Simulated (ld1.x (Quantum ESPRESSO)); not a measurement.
**Cu: generating and testing a TM potential**

Do these settings give a usable potential? It is generated, then checked for transferability, scattering, ghosts and hardness.

The numbers are computed with ld1.x (Quantum ESPRESSO) 7.5 (LDA (PW92), scalar-relativistic, spin-unpolarised reference atom).

**1. Starting point**

Typed settings, in words:

```json
{
  "element": "copper (Cu, Z = 29)",
  "type": "norm-conserving Troullier–Martins (Kleinman–Bylander form)",
  "frozen core": "[Ar]",
  "valence charge": "11",
  "reference configuration": "3d9 4s0 4p0 (charge +2)",
  "partial waves": "4s (bound, empty): rc 2.05 bohr; 3d (bound): rc 1.55 bohr; 4p (bound, empty): rc 1.60 bohr",
  "local potential": "the p channel",
  "core correction": "a·sin(br)/r model core inside 1.00 bohr"
}
```

The nodes and maxima of the atom's own shells, from an earlier all-electron run, set the scale for the radii.

All-electron outer shells of the reference configuration (LDA (PW92), scalar-relativistic, ld1.x):

```tsv
shell	level (eV)	outermost node (bohr)	outermost maximum (bohr)
3p	-97.57	0.26	0.62
3d	-29.99	–	0.60
4s	-22.54	0.88	1.93
4p	-15.38	0.95	2.30
4f	-3.61	–	7.00
```

**2. Generation**

File Cu.in:

```
 &input
   title='Cu', zed=29., rel=1, dft='PW', iswitch=3,
   config='[Ar] 3d9 4s0 4p0',
   nld=3, rlderiv=2.25, eminld=-4.0, emaxld=5.0, deld=0.02
 /
 &inputp
   pseudotype=2, tm=.true., lloc=1,
   nlcc=.true., rcore=1.00,
   file_pseudopw='Cu.UPF', file_wfcaegen='ae.wfc', file_wfcncgen='nc.wfc', file_beta='beta', file_chi='chi'
 /
3
4S  1  0   0.00   0.00  2.05  2.05  0.0
3D  3  2   9.00   0.00  1.55  1.55  0.0
4P  2  1   0.00   0.00  1.60  1.60  0.0
 &test
   configts(1)='3d9 4s0 4p0'
 /
```

Run with:

```
$ ld1.x < Cu.in > Cu.out
```

What the program wrote to Cu.out (without the banner and most projector matrices):

```text
     Program LD1 v.7.5
     --------------------------- All-electron run ----------------------------

     Cu
     scalar relativistic calculation

     atomic number is 29.00
     dft =PW   lsd =0 sic =0 latt =0  beta=0.20 tr2=1.0E-14
     Exchange-correlation= PW
                           (   1   4   0   0   0   0   0)
     mesh =1199 r(mesh) = 100.25372 a.u. xmin = -7.00 dx = 0.01250
     1 Ry =  13.60569312 eV, c = 137.03599908

     n l     nl                  e(Ry)          e(Ha)          e(eV)
     1 0     1S 1( 2.00)      -651.1320      -325.5660     -8859.1023
     2 0     2S 1( 2.00)       -79.8346       -39.9173     -1086.2045
     2 1     2P 1( 6.00)       -69.2520       -34.6260      -942.2216
     3 0     3S 1( 2.00)       -10.2748        -5.1374      -139.7963
     3 1     3P 1( 6.00)        -7.1716        -3.5858       -97.5744
     3 2     3D 1( 9.00)        -2.2039        -1.1020       -29.9857
     4 0     4S 1( 0.00)        -1.6570        -0.8285       -22.5444
     4 1     4P 1( 0.00)        -1.1306        -0.5653       -15.3824

     final scf error:  1.8E-15 reached in  27 iterations

     Etot =   -3302.313118 Ry,   -1651.156559 Ha,  -44930.258883 eV

     Ekin =    3350.159543 Ry,    1675.079771 Ha,   45581.242650 eV
     Encl =   -7907.144932 Ry,   -3953.572466 Ha, -107582.187419 eV
     Eh   =    1383.099708 Ry,     691.549854 Ha,   18818.030185 eV
     Exc  =    -128.427437 Ry,     -64.213719 Ha,   -1747.344299 eV

     normalization and overlap integrals

     s(1S/1S) =  1.000000  <r> =   0.0522  <r2> =    0.0037  r(max) =   0.0341
     s(2S/2S) =  1.000000  <r> =   0.2357  <r2> =    0.0655  r(max) =   0.1960
     s(2P/2P) =  1.000000  <r> =   0.2066  <r2> =    0.0524  r(max) =   0.1585
     s(3S/3S) =  1.000000  <r> =   0.7113  <r2> =    0.5851  r(max) =   0.6112
     s(3P/3P) =  1.000000  <r> =   0.7458  <r2> =    0.6575  r(max) =   0.6189
     s(3D/3D) =  1.000000  <r> =   0.9218  <r2> =    1.1143  r(max) =   0.5961
     s(4S/4S) =  1.000000  <r> =   2.2521  <r2> =    5.7660  r(max) =   1.9304
     s(4P/4P) =  1.000000  <r> =   2.7172  <r2> =    8.4451  r(max) =   2.2995

     ------------------------ End of All-electron run ------------------------

     --------------------- Generating NC pseudopotential ---------------------

      Generating local pot.: lloc=1, matching radius rcloc =   1.6000

      Computing core charge for nlcc:

       r > 1.01 : true rho core
       r < 1.01 : rho core = a sin(br)/r    a=  10.34  b=   2.59

      Integrated core pseudo-charge :   5.59

      Wfc   4S  rcut= 2.029  Using Troullier-Martins method

      Wfc   3D  rcut= 1.541  Using Troullier-Martins method

     ------------------- End of pseudopotential generation -------------------

     [... the all-electron block is printed once more ...]


     Computing logarithmic derivative in   2.25686
     Computing logarithmic derivative in   2.25686
     Computing the partial wave expansion
     R is outside the sphere for l=    0 j= 0.00
       no projector for channel:   1
     R is outside the sphere for l=    2 j= 0.00

     ---------------------- Testing the pseudopotential ----------------------

     Cu
     scalar relativistic calculation

     atomic number is 29.00   valence charge is 11.00
     dft =PW   lsd =0 sic =0 latt =0  beta=0.20 tr2=1.0E-14
     mesh =1199 r(mesh) = 100.25372 xmin = -7.00 dx = 0.01250

     n l     nl             e AE (Ry)        e PS (Ry)    De AE-PS (Ry)
     3 2     3D   1( 9.00)       -2.20390       -2.20391        0.00000
     1 0     4S   1( 0.00)       -1.65698       -1.65699        0.00000
     2 1     4P   1( 0.00)       -1.13058       -1.13057       -0.00001

     eps = 1.9E-15  iter =  4

     Etot =   -3302.313118 Ry,   -1651.156559 Ha,  -44930.258883 eV
     Etotps =  -102.373591 Ry,     -51.186795 Ha,   -1392.863660 eV

     Ekin =     127.988255 Ry,      63.994127 Ha,    1741.368920 eV
     Encl =    -180.646771 Ry,     -90.323386 Ha,   -2457.824533 eV
     Ehrt =      76.659928 Ry,      38.329964 Ha,    1043.011457 eV
     Ecxc =     -26.746812 Ry,     -13.373406 Ha,    -363.908915 eV
     (Ecc =      -8.292275 Ry,      -4.146137 Ha,    -112.822148 eV)
     Epseu=     -99.628191 Ry,     -49.814095 Ha,   -1355.510589 eV

     ---------------------- End of pseudopotential test ----------------------
```

It took 1.4 s on 1 thread of Neoverse-V1, shared host. (Generation and the later configuration tests together.)

Partial waves on a coarse radial grid (AE all-electron, PS pseudo):

| r (bohr) | 4p AE | 4p PS | 4s AE | 4s PS |
| --- | --- | --- | --- | --- |
| 0.103 | 0.1672 | 0.0116 | 0.1320 | 0.0188 |
| 0.205 | 0.0889 | 0.0427 | 0.1709 | 0.0383 |
| 0.308 | -0.0990 | 0.0857 | -0.0686 | 0.0599 |
| 0.410 | -0.2361 | 0.1289 | -0.2709 | 0.0841 |
| 0.513 | -0.2893 | 0.1638 | -0.3488 | 0.1125 |
| 0.615 | -0.2720 | 0.1857 | -0.3165 | 0.1457 |
| 0.718 | -0.2088 | 0.1969 | -0.2146 | 0.1855 |
| 0.820 | -0.1212 | 0.2030 | -0.0800 | 0.2319 |
| 0.923 | -0.0219 | 0.2109 | 0.0656 | 0.2861 |
| 1.025 | 0.0781 | 0.2265 | 0.2049 | 0.3467 |
| 1.128 | 0.1753 | 0.2547 | 0.3324 | 0.4132 |
| 1.230 | 0.2646 | 0.2975 | 0.4419 | 0.4816 |
| 1.332 | 0.3453 | 0.3540 | 0.5331 | 0.5487 |
| 1.435 | 0.4171 | 0.4180 | 0.6071 | 0.6108 |
| 1.538 | 0.4789 | 0.4790 | 0.6637 | 0.6634 |
| 1.640 | 0.5306 | 0.5306 | 0.7043 | 0.7034 |
| 1.743 | 0.5734 | 0.5734 | 0.7311 | 0.7307 |
| 1.845 | 0.6070 | 0.6070 | 0.7456 | 0.7455 |
| 1.948 | 0.6329 | 0.6329 | 0.7497 | 0.7497 |
| 2.050 | 0.6511 | 0.6511 | 0.7450 | 0.7450 |
| 2.153 | 0.6627 | 0.6627 | 0.7329 | 0.7329 |
| 2.255 | 0.6683 | 0.6683 | 0.7151 | 0.7151 |
| 2.358 | 0.6686 | 0.6686 | 0.6924 | 0.6924 |
| 2.460 | 0.6643 | 0.6643 | 0.6663 | 0.6663 |
| 2.562 | 0.6560 | 0.6560 | 0.6376 | 0.6376 |
| 2.665 | 0.6442 | 0.6442 | 0.6068 | 0.6068 |

**3. Configuration tests**

File Cu.test.in:

```
 &input
   title='Cu', zed=29., rel=1, dft='PW', iswitch=2,
   config='[Ar] 3d9 4s0 4p0'
 /
 &test
   file_pseudo='Cu.UPF', nconf=10,
   configts(1)='3d9 4s0 4p0',
   configts(2)='3d10 4s1 4p0',
   configts(3)='3d10 4s0 4p0',
   configts(4)='3d8 4s0 4p0',
   configts(5)='3d10 4s0 4p1',
   configts(6)='3d9 4s1 4p0',
   configts(7)='3d9 4s1 4p1',
   configts(8)='3d7 4s0 4p0',
   configts(9)='3d9 4s0 4p0', lsdts(9)=1,
   configts(10)='3d10 4s1 4p0', lsdts(10)=1
 /
```

Run with:

```
$ ld1.x < Cu.test.in > Cu.test.out
```

Cu.test.out, the pseudopotential blocks, each with the warnings that came before it:

```text
     ---------------------- Testing the pseudopotential ----------------------

     Cu
     scalar relativistic calculation

     atomic number is 29.00   valence charge is 11.00
     dft =PW   lsd =0 sic =0 latt =0  beta=0.20 tr2=1.0E-14
     mesh =1199 r(mesh) = 100.25372 xmin = -7.00 dx = 0.01250

     n l     nl             e AE (Ry)        e PS (Ry)    De AE-PS (Ry)
     3 2     3D   1( 9.00)       -2.20390       -2.20391        0.00000
     1 0     4S   1( 0.00)       -1.65698       -1.65699        0.00000
     2 1     4P   1( 0.00)       -1.13058       -1.13057       -0.00001

     eps = 4.5E-15  iter =  4

     Etot =   -3302.313118 Ry,   -1651.156559 Ha,  -44930.258882 eV
     Etotps =  -102.373592 Ry,     -51.186796 Ha,   -1392.863674 eV

     Ekin =     127.988256 Ry,      63.994128 Ha,    1741.368934 eV
     Encl =    -180.646772 Ry,     -90.323386 Ha,   -2457.824550 eV
     Ehrt =      76.659929 Ry,      38.329965 Ha,    1043.011472 eV
     Ecxc =     -26.746812 Ry,     -13.373406 Ha,    -363.908918 eV
     (Ecc =      -8.292275 Ry,      -4.146137 Ha,    -112.822148 eV)
     Epseu=     -99.628192 Ry,     -49.814096 Ha,   -1355.510611 eV

     ---------------------- End of pseudopotential test ----------------------

     ---------------------- Testing the pseudopotential ----------------------

     Cu
     [...]
     n l     nl             e AE (Ry)        e PS (Ry)    De AE-PS (Ry)
     3 2     3D   1(10.00)       -0.39130       -0.36750       -0.02380  !
     1 0     4S   1( 1.00)       -0.35707       -0.36186        0.00479
     2 1     4P   1( 0.00)       -0.05745       -0.06095        0.00351

     eps = 1.2E-15  iter = 12

     Etot =   -3304.526658 Ry,   -1652.263329 Ha,  -44960.375630 eV
     Etotps =  -104.571323 Ry,     -52.285661 Ha,   -1422.765328 eV
     dEtot_ae =      -2.213540 Ry
     dEtot_ps =      -2.197731 Ry,   Delta E=      -0.015809 Ry

     [...]
     ---------------------- End of pseudopotential test ----------------------

     ---------------------- Testing the pseudopotential ----------------------

     Cu
     [...]
     n l     nl             e AE (Ry)        e PS (Ry)    De AE-PS (Ry)
     3 2     3D   1(10.00)       -1.02948       -0.99571       -0.03377  !
     1 0     4S   1( 0.00)       -0.89312       -0.89959        0.00647  !
     2 1     4P   1( 0.00)       -0.48709       -0.49418        0.00709  !

     eps = 1.1E-15  iter =  9

     Etot =   -3303.907250 Ry,   -1651.953625 Ha,  -44951.948146 eV
     Etotps =  -103.946322 Ry,     -51.973161 Ha,   -1414.261759 eV
     dEtot_ae =      -1.594131 Ry
     dEtot_ps =      -1.572730 Ry,   Delta E=      -0.021401 Ry

     [...]
     ---------------------- End of pseudopotential test ----------------------

     ---------------------- Testing the pseudopotential ----------------------

     Cu
     [...]
     n l     nl             e AE (Ry)        e PS (Ry)    De AE-PS (Ry)
     3 2     3D   1( 8.00)       -3.61999       -3.69566        0.07567  !
     1 0     4S   1( 0.00)       -2.54454       -2.54939        0.00485
     2 1     4P   1( 0.00)       -1.91174       -1.92831        0.01657  !

     eps = 3.9E-15  iter =  7

     Etot =   -3299.419527 Ry,   -1649.709763 Ha,  -44890.889567 eV
     Etotps =   -99.444027 Ry,     -49.722014 Ha,   -1353.004917 eV
     dEtot_ae =       2.893591 Ry
     dEtot_ps =       2.929565 Ry,   Delta E=      -0.035973 Ry

     [...]
     ---------------------- End of pseudopotential test ----------------------

     ---------------------- Testing the pseudopotential ----------------------

     Cu
     [...]
     n l     nl             e AE (Ry)        e PS (Ry)    De AE-PS (Ry)
     3 2     3D   1(10.00)       -0.54434       -0.51401       -0.03033  !
     1 0     4S   1( 0.00)       -0.46407       -0.46717        0.00310
     2 1     4P   1( 1.00)       -0.13615       -0.13842        0.00227

     eps = 7.9E-15  iter = 16

     Etot =   -3304.213952 Ry,   -1652.106976 Ha,  -44956.121042 eV
     Etotps =  -104.257467 Ry,     -52.128734 Ha,   -1418.495106 eV
     dEtot_ae =      -1.900834 Ry
     dEtot_ps =      -1.883875 Ry,   Delta E=      -0.016958 Ry

     [...]
     ---------------------- End of pseudopotential test ----------------------

     ---------------------- Testing the pseudopotential ----------------------

     Cu
     [...]
     n l     nl             e AE (Ry)        e PS (Ry)    De AE-PS (Ry)
     3 2     3D   1( 9.00)       -1.41168       -1.41362        0.00193
     1 0     4S   1( 1.00)       -1.02369       -1.02254       -0.00114
     2 1     4P   1( 0.00)       -0.58057       -0.58050       -0.00007

     eps = 7.8E-15  iter =  8

     Etot =   -3303.651818 Ry,   -1651.825909 Ha,  -44948.472821 eV
     Etotps =  -103.711679 Ry,     -51.855840 Ha,   -1411.069281 eV
     dEtot_ae =      -1.338700 Ry
     dEtot_ps =      -1.338087 Ry,   Delta E=      -0.000612 Ry

     [...]
     ---------------------- End of pseudopotential test ----------------------

     ---------------------- Testing the pseudopotential ----------------------

     Cu
     [...]
     n l     nl             e AE (Ry)        e PS (Ry)    De AE-PS (Ry)
     3 2     3D   1( 9.00)       -0.86995       -0.87442        0.00447
     1 0     4S   1( 1.00)       -0.54185       -0.54107       -0.00078
     2 1     4P   1( 1.00)       -0.16592       -0.16629        0.00037

     eps = 6.6E-15  iter =  9

     Etot =   -3304.016513 Ry,   -1652.008256 Ha,  -44953.434749 eV
     Etotps =  -104.076653 Ry,     -52.038327 Ha,   -1416.035007 eV
     dEtot_ae =      -1.703395 Ry
     dEtot_ps =      -1.703062 Ry,   Delta E=      -0.000333 Ry

     [...]
     ---------------------- End of pseudopotential test ----------------------

     Warning: n=3, l=2 expected 0 nodes, found 1
     ---------------------- Testing the pseudopotential ----------------------

     Cu
     [...]
     n l     nl             e AE (Ry)        e PS (Ry)    De AE-PS (Ry)
     3 2     3D   1( 7.00)       -5.23728       -5.39373        0.15645  !
     1 0     4S   1( 0.00)       -3.53685       -3.55585        0.01900  !
     2 1     4P   1( 0.00)       -2.80894       -2.92713        0.11819  !

     eps = 1.7E-15  iter =  7

     Etot =   -3295.006787 Ry,   -1647.503393 Ha,  -44830.851177 eV
     Etotps =   -94.913722 Ry,     -47.456861 Ha,   -1291.366968 eV
     dEtot_ae =       7.306332 Ry
     dEtot_ps =       7.459870 Ry,   Delta E=      -0.153539 Ry

     [...]
     ---------------------- End of pseudopotential test ----------------------

     ---------------------- Testing the pseudopotential ----------------------

     Cu
     [...]
     n l     nl             e AE (Ry)        e PS (Ry)    De AE-PS (Ry)
     3 2     3D   1( 5.00)       -2.23878       -2.24502        0.00623  !
     1 0     4S   1( 0.00)       -1.66664       -1.66652       -0.00012
     2 1     4P   1( 0.00)       -1.13698       -1.13694       -0.00003
     3 2     3D   2( 4.00)       -2.16534       -2.15845       -0.00690  !
     1 0     4S   2( 0.00)       -1.64639       -1.64653        0.00013
     2 1     4P   2( 0.00)       -1.12356       -1.12361        0.00005

     eps = 2.6E-15  iter =  9

     Etot =   -3302.331479 Ry,   -1651.165739 Ha,  -44930.508689 eV
     Etotps =  -102.395228 Ry,     -51.197614 Ha,   -1393.158049 eV
     dEtot_ae =      -0.018360 Ry
     dEtot_ps =      -0.021636 Ry,   Delta E=       0.003276 Ry

     [...]
     ---------------------- End of pseudopotential test ----------------------

     ---------------------- Testing the pseudopotential ----------------------

     Cu
     [...]
     n l     nl             e AE (Ry)        e PS (Ry)    De AE-PS (Ry)
     3 2     3D   1( 5.00)       -0.39214       -0.36808       -0.02406  !
     1 0     4S   1( 1.00)       -0.38067       -0.38556        0.00488
     2 1     4P   1( 0.00)       -0.07233       -0.07621        0.00388
     3 2     3D   2( 5.00)       -0.38084       -0.35741       -0.02343  !
     1 0     4S   2( 0.00)       -0.32150       -0.32643        0.00493
     2 1     4P   2( 0.00)       -0.03463       -0.03788        0.00325

     eps = 7.9E-15  iter = 14

     Etot =   -3304.541259 Ry,   -1652.270630 Ha,  -44960.574283 eV
     Etotps =  -104.585915 Ry,     -52.292958 Ha,   -1422.963866 eV
     dEtot_ae =      -2.228141 Ry
     dEtot_ps =      -2.212323 Ry,   Delta E=      -0.015818 Ry

     [...]
     ---------------------- End of pseudopotential test ----------------------
```

Energies count from the reference configuration 3d9 4s0 4p0; the error is all-electron less pseudo. Spin-polarised rows fill open shells by Hund's rule and count from the unpolarised reference. A star marks tests that logged a warning.

| valence configuration | charge | ΔE all-electron (eV) | error AE − PS (meV) |
| --- | --- | --- | --- |
| 3d10 4s1 4p0 | 0 | -30.117 | -215 |
| 3d10 4s0 4p0 | +1 | -21.689 | -291 |
| 3d8 4s0 4p0 | +3 | 39.369 | -489 |
| 3d10 4s0 4p1 | 0 | -25.862 | -231 |
| 3d9 4s1 4p0 | +1 | -18.214 | -8.3 |
| 3d9 4s1 4p1 | 0 | -23.176 | -4.5 |
| 3d7 4s0 4p0 * | +4 | 99.408 | -2089 |
| 3d9 4s0 4p0 (spin-polarised) | +2 | -0.250 | +45 |
| 3d10 4s1 4p0 (spin-polarised) | 0 | -30.315 | -215 |

**4. Does it scatter like the atom?**

Taken from the files of the generation run. The phase is arctan(r·u′/u) with u = r·R, unwrapped, with energies in Ry. A pole is an energy at which the radial function vanishes at the test radius. The pseudo phase is shifted by a multiple of π to meet the all-electron one at the reference energy. Levels narrower than the energy grid can be missing from the poles. The last column is the largest difference on the grid between −1 and +1 Ry.

```tsv
channel	radius (bohr)	reference (Ry)	poles AE	poles PS	window around the reference with phases within 0.05 rad (Ry)	largest difference near zero (rad)
s	2.26	-1.66	0.68	0.63	below 3.7	0.005
p	2.26	-1.13	1.94	1.17	below 0.6	0.057
d	2.26	-2.20	-2.07, 4.09	-2.06	below -0.9	0.779
```

Phases (rad) along the scan:

| E (Ry) | d AE | d PS | p AE | p PS |
| --- | --- | --- | --- | --- |
| -4.00 | 1.306 | 1.310 | 1.275 | 1.268 |
| -3.52 | 1.275 | 1.281 | 1.238 | 1.232 |
| -3.04 | 1.218 | 1.227 | 1.187 | 1.180 |
| -2.56 | 1.026 | 1.044 | 1.109 | 1.102 |
| -2.08 | -1.551 | -1.546 | 0.975 | 0.968 |
| -1.60 | -1.816 | -1.797 | 0.705 | 0.701 |
| -1.12 | -1.917 | -1.882 | 0.096 | 0.096 |
| -0.64 | -2.028 | -1.961 | -0.710 | -0.722 |
| -0.16 | -2.205 | -2.063 | -1.135 | -1.161 |
| 0.32 | -2.561 | -2.222 | -1.330 | -1.369 |
| 0.80 | -3.287 | -2.507 | -1.436 | -1.494 |
| 1.28 | -3.981 | -3.029 | -1.505 | -1.595 |
| 1.76 | -4.312 | -3.667 | -1.555 | -1.720 |
| 2.24 | -4.474 | -4.082 | -1.596 | -2.026 |
| 2.72 | -4.569 | -4.301 | -1.631 | -3.749 |
| 3.20 | -4.632 | -4.427 | -1.666 | -4.421 |
| 3.68 | -4.679 | -4.507 | -1.702 | -4.565 |
| 4.16 | -4.717 | -4.563 | -1.743 | -4.632 |
| 4.64 | -4.752 | -4.604 | -1.794 | -4.675 |

**5. Plane-wave convergence, by spherical Bessel functions**

This step uses the generator's waves and projectors in a separate script. Basis: spherical Bessel functions vanishing at 20 bohr, q² up to the cutoff; potential fixed at the reference.

All-electron valence levels (Ry): 4s -1.6570, 3d -2.2039, 4p -1.1306. The lowest levels of each channel (Ry) by cutoff; the last column sums, over occupied levels, occupation times the distance from the level at 400 Ry. A positive value at high cutoff is not a bound level.

| cutoff (Ry) | s #1 | s #2 | d #1 | p #1 | f #1 | Σ f·Δε (mRy) |
| --- | --- | --- | --- | --- | --- | --- |
| 8 | -6.3778 | -1.6365 | -0.5825 | -1.0795 | -0.2643 | 14593.0 |
| 18 | -22.4491 | -1.6524 | -0.5845 | -1.0886 | -0.2644 | 14574.6 |
| 30 | -27.2007 | -1.6565 | -0.6059 | -1.1099 | -0.2644 | 14382.0 |
| 50 | -27.5731 | -1.6569 | -1.3873 | -1.1299 | -0.2644 | 7349.9 |
| 70 | -27.7094 | -1.6570 | -2.0388 | -1.1303 | -0.2644 | 1485.8 |
| 110 | -27.7692 | -1.6570 | -2.2017 | -1.1304 | -0.2644 | 19.8 |
| 120 | -27.7732 | -1.6570 | -2.2032 | -1.1305 | -0.2644 | 6.7 |
| 160 | -27.8130 | -1.6570 | -2.2035 | -1.1305 | -0.2644 | 3.4 |
| 200 | -27.8200 | -1.6570 | -2.2038 | -1.1306 | -0.2644 | 0.8 |
| 260 | -27.8227 | -1.6570 | -2.2039 | -1.1306 | -0.2644 | 0.0 |
| 400 | -27.8242 | -1.6570 | -2.2039 | -1.1306 | -0.2644 | 0.0 |

The sum stays within 10 mRy from 120 Ry and within 1 mRy from 200 Ry. The sum leaves out empty levels, which can need more. Ghost test: ghost state, bound below the all-electron valence or empty levels of the same l: s at -378.6 eV.

**6. What came out**

| quantity | value |
| --- | --- |
| cutoffs for 10 and 1 mRy, occupied levels | 120 Ry and 200 Ry |
| bound ghosts | s at -378.57 eV |
| largest test error (AE − PS), unpolarised tests | -2089 meV, for 3d7 4s0 4p0 (this test logged a warning) |
| largest phase difference near zero energy, channels read | 0.779 rad |

A bound ghost (s) makes it unfit for use: electrons can fall into a state that the atom doesn't have. By total energies transferability is poor: the largest error is 2089 meV on 99.4 eV, for 3d7 4s0 4p0. That test lies far up in energy; among those under 40 eV, nearer to bonding, the largest error is 489 meV. It counts as hard, with 120 Ry needed at the looser tolerance. Near zero energy the largest phase difference among the channels read is 0.78 rad, in the d channel. In the p channel the atom's pole at 1.94 Ry sits lower, at 1.17 Ry, in the pseudo curve.
